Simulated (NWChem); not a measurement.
Molecule: C3H3Br; SMILES C=C=CBr

Computed with NWChem. Pople sets run with spherical d functions. Coordinates come from a PBE-D3(BJ)/def2-SVP optimisation. Vertical excitations in the gas phase; the lowest state need not have the same character in each row.

```
level                     lowest excitation, singlet (eV)  oscillator strength of that lowest state  orbital gap (eV)
------------------------  -------------------------------  ----------------------------------------  ----------------
PBE/6-31G*, TDA                                      4.26                                     0.000              4.03
B3LYP/6-31G*, TDA                                    4.48                                     0.000              5.75
Hartree-Fock/6-31G*, CIS                             5.29                                     0.000             12.77
BHandHLYP/6-31G*, TDA                                4.80                                     0.000              8.36
```
